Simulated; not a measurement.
# InRh2 (Fm-3m): convergence with wavefunction cutoff

Aim: find how far wavefunction cutoff must go before the results for InRh2 settle, at PBE. This setting moves, with any that are tied to it; all else stays.

Program: an electronic-structure code. These are calculated values, not measurements. Logs are shortened: lines on timing, memory, paths and dates and some standing lists are left out, and cuts for length are marked.

### Step 1. The crystal as given

Symmetry: Fm-3m, No. 225, cubic system. The conventional cell has a = 5.781 Å, b = 5.781 Å, c = 5.781 Å, α = 90.00°, β = 90.00°, γ = 90.00°. Around In (site symmetry m-3m) lie 8 Rh at 2.50 Å. Around Rh (site symmetry -43m) lie 4 In at 2.50 Å.

The cell was built by a generator and needn't be a form met in nature.

### Step 2. With wavefunction cutoff 400 eV

input.yaml

```yaml
crystal:
  lattice:
    - [0.0, 2.89070466, 2.89070466]
    - [2.89070466, 0.0, 2.89070466]
    - [2.89070466, 2.89070466, 0.0]
  atoms:
    - { symbol: In, position: [0.0, 0.0, 0.0] }
    - { symbol: Rh, position: [0.25, 0.25, 0.25] }
    - { symbol: Rh, position: [0.75, 0.75, 0.75] }
hamiltonian:
  xc: pbe
  pseudopotentials: { kind: nc }
kpoints:
  mp_grid: { grid: [7, 7, 7] }
scf:
  occupations: { method: fermi_dirac, width: 0.1 }
output:
  forces: true
  stress: true
  eigenvalues: true
basis:
  ecutwfc: "400 eV"
```

Potentials or basis: NC.

Launch:

```console
dft run input.yaml --threads 2 --pin off --max-ram 5632MiB --backend cpu --events-out ev --progress --plain --runs-dir out
```

Log:

```text
Warning: basis.ecutwfc = 400 eV is below the records' recommended 1197.300995 eV, and the density's cutoff is lower with it unless basis.ecutrho_ratio is high enough to keep the records' density cutoff: compare with a run at a higher cutoff
Warning: RAYON_NUM_THREADS=2 ignored (pool sized by the plan → 2); use --threads N
Engine: dft, x86_64-unknown-linux-gnu
Pseudopotentials: kind: nc
Pseudopotential: In, nc, valence charge 13, recommended cutoff 952.398519 eV (normal), In.nc.paw
Pseudopotential: Rh, nc, valence charge 17, recommended cutoff 1197.300995 eV (normal), Rh.nc.paw
Functional definition: PBE
  parameter kappa = 0.804
  parameter beta = 0.06672455060314922
  exchange = pbe_x(kappa = kappa, mu = beta*pi^2/3)
  correlation = pbe_c(beta = beta)
Crystal: 3 atoms, lattice volume = 48.310 Å³
Basis set: ecut = 400 eV, 893 PW (Γ), exchange–correlation on 54×54×54 points (8 copies of the dense FFT grid, shifted against one another)
Bands: 29, of which v1, the nominal top of the filled ones, is band 24 counted from 1 (23 counted from 0)
Symmetry: 48 space group operations
Space group: Fm-3m (ITA 225), of the structure as read, at distance tolerance 3.6e-5 Å
k-points: 20 of 343
Non-local potential: In, projectors of the file, l = 0: 2, l = 1: 2, l = 2: 2, l = 3: 1
Non-local potential: Rh, projectors of the file, l = 0: 2, l = 1: 2, l = 2: 2
Initial density: superposition of atomic densities (chi_scale 0.1, normalization cell, long waves kept (reshape's long-wave potential 0.00 eV rms))
Initial wavefunctions: pseudopotential atomic-orbital guess
Functional: x = pbe(κ = 0.804, μ = 0.2195149727645171), c = pbe(β = 0.06672455060314922)
SCF iter   1: F=—  HF=-8121.426163 eV  |F-HF|=—  |Δ(HF+E_count)|=         —  Δρ=3.26e-1  dr2=2.72e1  ethr=3.10e-3  ⟨swp⟩=6.4  Hψ=2742  notcnv=0
preconditioner: auto → Kerker (q_TF=auto, 2.716 Å⁻¹)  [metal: Δε(μ)=0.038 eV  Ē_g=11.310 eV  σ=0.100 eV  W_gap=0.09  n_scr=14 (ndim 8)  ℏωp=29.7 eV  f_vac=0.002  D(μ)=4.77/eV (n_scr^D=58)]
SCF iter   2: F=—  HF=-8113.467685 eV  |F-HF|=—  |Δ(HF+E_count)|=    7.96e0  Δρ=1.35e-1  dr2=2.62e0  ethr=3.10e-3  ⟨swp⟩=3.0  Hψ=1421  notcnv=0  defer=4
SCF iter   3: F=—  HF=-8112.559437 eV  |F-HF|=—  |Δ(HF+E_count)|=   9.08e-1  Δρ=3.73e-2  dr2=1.38e-1  ethr=3.10e-3  ⟨swp⟩=2.2  Hψ=1159  notcnv=0  defer=7
SCF iter   4: F=—  HF=-8112.526975 eV  |F-HF|=—  |Δ(HF+E_count)|=   3.25e-2  Δρ=3.58e-3  dr2=2.08e-3  ethr=2.94e-4  ⟨swp⟩=3.0  Hψ=1009  notcnv=0  defer=7
SCF iter   5: F=—  HF=-8112.527584 eV  |F-HF|=—  |Δ(HF+E_count)|=   6.09e-4  Δρ=5.97e-4  dr2=2.08e-4  ethr=4.42e-6  ⟨swp⟩=4.1  Hψ=1227  notcnv=0  defer=7
SCF iter   6: F=—  HF=-8112.527583 eV  |F-HF|=—  |Δ(HF+E_count)|=   1.35e-6  Δρ=2.21e-4  dr2=3.61e-5  ethr=4.44e-7  ⟨swp⟩=2.3  Hψ=879  notcnv=0  defer=7
SCF iter   7: F=—  HF=-8112.527030 eV  |F-HF|=—  |Δ(HF+E_count)|=   5.52e-4  Δρ=8.57e-5  dr2=3.31e-6  ethr=7.68e-8  ⟨swp⟩=2.5  Hψ=915  notcnv=0  defer=7
SCF iter   8: F=-8112.527031 eV  HF=-8112.527031 eV  |F-HF|=4.86e-8  |Δ(HF+E_count)|=   6.44e-7  Δρ=1.18e-5  dr2=5.01e-8  ethr=2.13e-10  ⟨swp⟩=14.3  Hψ=4919  notcnv=0
SCF 1 converged in 8 iterations: F = -8112.527031 eV  dr2 = 5.01e-8
SCF converged after 8 iterations
Free energy (F): -8112.527031 eV
Harris-Foulkes:  -8112.527031 eV  (|F-HF|=4.86e-8)
Internal energy: -8112.420011 eV  (E = F + TS)
E sigma→0 (E₀):  -8112.473521 eV
Entropy (-TS):   -0.107020 eV (-35.673 meV/atom)
Fermi energy:    18.152636 eV
--- Per-component energies (eV) ---
  E_band       = -224.832096
  E_kinetic    = 3088.703964
  E_local      = -5610.692053  (includes V_loc(G=0)·N_el)
  E_nonlocal   = 351.471569
  E_hartree    = 1551.200717
  E_xc         = -1560.714663
  E_vxc        = -1156.709724  (∫ρ·V_xc dr)
  E_ewald      = -5932.389545
  E_smearing   = -0.107020  (= −TS)
  E_closure    = -0.000000  (closes the sum)
  Σ components = -8112.527031   (vs F -8112.527031, Δ=0.00e0)
--- Forces (eV/Å), atoms counted from 1 ---
  atom   1  In    -0.00000000     0.00000000     0.00000000
  atom   2  Rh     0.00000000     0.00000000    -0.00000000
  atom   3  Rh     0.00000000    -0.00000000     0.00000000
  max |Σ_I F_I| component: 5.55e-17 eV/Å
--- Stress (GPa, compression-positive) ---
       24.384121       0.000000      -0.000000
       -0.000000      24.384121       0.000000
        0.000000       0.000000      24.384121
  P = ⅓ Tr σ = 24.3841 GPa (243.841 kbar)
--- Band table (eV; the first three rows and the last of 20) ---
  k-point 0: bands = ["-60.0246", "-59.5239", "-29.9505", "-29.9505", "-29.9505", "-29.8077", "-29.8077", "-29.8077", "3.8050", "3.8050", "3.8050", "4.2833", "4.2833", "9.4942", "14.0805", "14.0805", "14.0805", "14.8353", "14.8353", "17.9977", "17.9977", "17.9977", "19.6349", "19.6349", "25.3164", "25.8387", "25.8387", "25.8387", "27.3614"]
  k-point 1: bands = ["-59.8520", "-59.6873", "-29.9436", "-29.9434", "-29.9434", "-29.8167", "-29.8151", "-29.8151", "3.9323", "3.9451", "3.9451", "4.1006", "4.1006", "9.7818", "14.0625", "14.1962", "14.1962", "14.9778", "14.9778", "17.8440", "17.9842", "17.9842", "18.9771", "18.9771", "23.6051", "25.7304", "25.7304", "25.7898", "27.6263"]
  k-point 2: bands = ["-59.7399", "-59.7061", "-29.9254", "-29.9241", "-29.9241", "-29.8398", "-29.8358", "-29.8358", "3.9124", "3.9124", "4.1287", "4.2273", "4.2273", "10.5195", "14.1712", "14.5647", "14.5647", "15.4034", "15.4034", "17.3115", "17.6956", "17.6956", "17.9689", "17.9689", "20.6803", "25.4629", "25.4629", "26.8538", "27.9162"]
  k-point 19: bands = ["-59.6625", "-59.5532", "-29.9773", "-29.9646", "-29.9009", "-29.8617", "-29.7995", "-29.7885", "4.0218", "4.1658", "4.2425", "4.4128", "4.5390", "11.7989", "14.4406", "14.8374", "15.3698", "15.6383", "16.1647", "16.7503", "17.2471", "17.6438", "17.8244", "17.9181", "18.5690", "20.8357", "21.3950", "28.0871", "30.1299"]
```

Wall time 0.58 s (2 threads of Intel Xeon Platinum 8488C (Sapphire Rapids), shared host); peak memory 0.28 GiB.

Results:

```
Free energy            : -8112.5270 eV
Pressure               : 24.4 GPa
Band gap on the k mesh : none (metal or under the smearing width)
```

### Step 3. With wavefunction cutoff 500 eV

input.yaml, as its differences from that of step 2:

```diff
@@ -21,2 +21,2 @@
 basis:
-  ecutwfc: "400 eV"
+  ecutwfc: "500 eV"
```

Potentials or basis: NC.

Launch:

```console
dft run input.yaml --threads 2 --pin off --max-ram 5632MiB --backend cpu --events-out ev --progress --plain --runs-dir out
```

Wall time 0.72 s (2 threads of Intel Xeon Platinum 8488C (Sapphire Rapids), shared host); peak memory 0.29 GiB.

What came out:

```
Free energy            : -8158.9922 eV
Pressure               : 34.9 GPa
Band gap on the k mesh : none (metal or under the smearing width)
```

### Step 4. With wavefunction cutoff 600 eV

input.yaml, as its differences from that of step 3:

```diff
@@ -21,2 +21,2 @@
 basis:
-  ecutwfc: "500 eV"
+  ecutwfc: "600 eV"
```

Launch:

```console
dft run input.yaml --threads 2 --pin off --max-ram 5632MiB --backend cpu --events-out ev --progress --plain --runs-dir out
```

It took 0.91 s on 2 threads of Intel Xeon Platinum 8488C (Sapphire Rapids), shared host; peak memory 0.33 GiB.

What came out:

```
Free energy            : -8177.4711 eV
Pressure               : 32.9 GPa
Band gap on the k mesh : none (metal or under the smearing width)
```

### Step 5. With wavefunction cutoff 700 eV

input.yaml, as its differences from that of step 4:

```diff
@@ -21,2 +21,2 @@
 basis:
-  ecutwfc: "600 eV"
+  ecutwfc: "700 eV"
```

Launch:

```console
dft run input.yaml --threads 2 --pin off --max-ram 5632MiB --backend cpu --events-out ev --progress --plain --runs-dir out
```

Wall time 1 s (2 threads of Intel Xeon Platinum 8488C (Sapphire Rapids), shared host); peak memory 0.35 GiB.

What came out:

```
Free energy            : -8184.0094 eV
Pressure               : 33.1 GPa
Band gap on the k mesh : none (metal or under the smearing width)
```

### Step 6. With wavefunction cutoff 850 eV

input.yaml, as its differences from that of step 5:

```diff
@@ -21,2 +21,2 @@
 basis:
-  ecutwfc: "700 eV"
+  ecutwfc: "850 eV"
```

Potentials or basis: NC.

Launch:

```console
dft run input.yaml --threads 2 --pin off --max-ram 5632MiB --backend cpu --events-out ev --progress --plain --runs-dir out
```

It took 1.3 s on 2 threads of Intel Xeon Platinum 8488C (Sapphire Rapids), shared host; peak memory 0.38 GiB.

It converged, with:

```yaml
Free_energy: -8186.6620 eV
Pressure: 33.4 GPa
Band_gap_on_the_k_mesh: none (metal or under the smearing width)
```

### Step 7. With wavefunction cutoff 1000 eV

input.yaml, as its differences from that of step 6:

```diff
@@ -21,2 +21,2 @@
 basis:
-  ecutwfc: "850 eV"
+  ecutwfc: "1000 eV"
```

Launch:

```console
dft run input.yaml --threads 2 --pin off --max-ram 5632MiB --backend cpu --events-out ev --progress --plain --runs-dir out
```

Wall time 1.5 s (2 threads of Intel Xeon Platinum 8488C (Sapphire Rapids), shared host); peak memory 0.42 GiB.

It converged, with:

- Free energy: -8187.1449 eV
- Pressure: 33.2 GPa
- Band gap on the k mesh: none (metal or under the smearing width)

### Step 8. With wavefunction cutoff 1200 eV

input.yaml, as its differences from that of step 7:

```diff
@@ -21,2 +21,2 @@
 basis:
-  ecutwfc: "1000 eV"
+  ecutwfc: "1200 eV"
```

Launch:

```console
dft run input.yaml --threads 2 --pin off --max-ram 5632MiB --backend cpu --events-out ev --progress --plain --runs-dir out
```

Run time: 2.1 s. Hardware: 2 threads of Intel Xeon Platinum 8488C (Sapphire Rapids), shared host; peak memory 0.45 GiB.

The run converged. Its results:

| Property | Result |
| --- | --- |
| Free energy | -8187.2122 eV |
| Pressure | 33.2 GPa |
| Band gap on the k mesh | none (metal or under the smearing width) |

### Step 9. With wavefunction cutoff 1400 eV

input.yaml, as its differences from that of step 8:

```diff
@@ -21,2 +21,2 @@
 basis:
-  ecutwfc: "1200 eV"
+  ecutwfc: "1400 eV"
```

Potentials or basis: NC.

Launch:

```console
dft run input.yaml --threads 2 --pin off --max-ram 5632MiB --backend cpu --events-out ev --progress --plain --runs-dir out
```

Run time: 2.5 s. Hardware: 2 threads of Intel Xeon Platinum 8488C (Sapphire Rapids), shared host; peak memory 0.5 GiB.

It converged, with:

* Free energy: -8187.2134 eV
* Pressure: 33.2 GPa
* Band gap on the k mesh: none (metal or under the smearing width)

### Step 10. With wavefunction cutoff 1700 eV

input.yaml, as its differences from that of step 9:

```diff
@@ -21,2 +21,2 @@
 basis:
-  ecutwfc: "1400 eV"
+  ecutwfc: "1700 eV"
```

Launch:

```console
dft run input.yaml --threads 2 --pin off --max-ram 5632MiB --backend cpu --events-out ev --progress --plain --runs-dir out
```

It took 3.2 s on 2 threads of Intel Xeon Platinum 8488C (Sapphire Rapids), shared host; peak memory 0.59 GiB.

Results (log left out):

| Property | Result |
| --- | --- |
| Free energy | -8187.2142 eV |
| Pressure | 33.2 GPa |
| Band gap on the k mesh | none (metal or under the smearing width) |

### Step 11. Result

| wavefunction cutoff | energy less the tightest run, at zero smearing (meV/atom) | pressure (GPa) | SCF cycles | CPU time (s) | peak memory (GiB) |
| --- | --- | --- | --- | --- | --- |
| 400 eV | 24895.03 | 24.38 | 8 | 1 | 0.28 |
| 500 eV | 9407.23 | 34.89 | 8 | 1.3 | 0.29 |
| 600 eV | 3247.38 | 32.90 | 8 | 1.7 | 0.33 |
| 700 eV | 1068.23 | 33.10 | 8 | 1.9 | 0.35 |
| 850 eV | 184.02 | 33.36 | 8 | 2.4 | 0.38 |
| 1000 eV | 23.09 | 33.20 | 8 | 2.9 | 0.42 |
| 1200 eV | 0.65 | 33.22 | 8 | 4 | 0.45 |
| 1400 eV | 0.25 | 33.22 | 8 | 4.8 | 0.5 |
| 1700 eV | 0.00 | 33.22 | 8 | 6.3 | 0.59 |

Against the tightest run, the energy stays within 1 meV/atom from 1200 eV on; the pressure stays within 0.1 GPa from 1000 eV on. The tightest run that finished is the yardstick and may itself not be fully converged.

Caveats: the pressure on the cell as given is tens of GPa.
